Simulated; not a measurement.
# TlGaF6: the cost of one run

Program: an electronic-structure code. Level of theory: DFT PBE, scalar-relativistic, plane waves, PAW. These are calculated values, not measurements.

## 1. The system as given

Symmetry: R-3, No. 148, trigonal system. Conventional cell: a = 5.097 Å, b = 5.097 Å, c = 14.189 Å, α = 90.00°, β = 90.00°, γ = 120.00°. Tl (site symmetry -3) has 6 F at 2.18 Å as nearest neighbours. Ga (site symmetry -3) has 6 F at 1.90 Å as nearest neighbours. Around F (site symmetry 1) lie 1 Ga at 1.90 Å and 1 Tl at 2.18 Å.

Coordinates:

```cif
data_structure
_symmetry_space_group_name_H-M 'P 1'
_symmetry_Int_Tables_number 1
_cell_length_a 5.5705
_cell_length_b 5.5705
_cell_length_c 5.5705
_cell_angle_alpha 54.450
_cell_angle_beta 54.450
_cell_angle_gamma 54.450
_cell_volume 106.41
loop_
_atom_site_label
_atom_site_type_symbol
_atom_site_fract_x
_atom_site_fract_y
_atom_site_fract_z
_atom_site_occupancy
Tl1 Tl 0.00000 0.00000 0.00000 1
Ga1 Ga 0.50000 0.50000 0.50000 1
F1 F 0.87943 0.58045 0.27252 1
F2 F 0.58045 0.27252 0.87943 1
F3 F 0.27252 0.87943 0.58045 1
F4 F 0.41955 0.72748 0.12057 1
F5 F 0.72748 0.12057 0.41955 1
F6 F 0.12057 0.41955 0.72748 1
```

Source of the structure: the Materials Project (structure only).

## 2. Probe: one point at the start

input.yaml

```yaml
crystal:
  lattice:
    - [2.5484024353, 1.4713208321, 4.7298156209]
    - [-2.5484024353, 1.4713208321, 4.7298156209]
    - [0.0, -2.9426416641, 4.7298156209]
  atoms:
    - { symbol: Tl, position: [0.0, 0.0, 0.0] }
    - { symbol: Ga, position: [0.5, 0.5, 0.5] }
    - { symbol: F, position: [0.87943213, 0.58045027, 0.27252315] }
    - { symbol: F, position: [0.58045027, 0.27252315, 0.87943213] }
    - { symbol: F, position: [0.27252315, 0.87943213, 0.58045027] }
    - { symbol: F, position: [0.41954973, 0.72747685, 0.12056787] }
    - { symbol: F, position: [0.72747685, 0.12056787, 0.41954973] }
    - { symbol: F, position: [0.12056787, 0.41954973, 0.72747685] }
basis:
  ecutwfc: 420
kpoints:
  mp_grid: { grid: [6, 6, 6] }
hamiltonian:
  xc: pbe
scf:
  occupations: { method: gaussian, width: 0.1 }
output:
  forces: true
  stress: true
  eigenvalues: true
```

On the command line:

```sh
$ dft run input.yaml --threads 4 --pin off --max-ram 5120MiB --backend cpu --events-out ev --progress --plain --runs-dir out
```

What time and memory should one allow on 4 threads of an x86-64 CPU, shared host?

About 2.2 s, with a peak of 0.65 GiB.
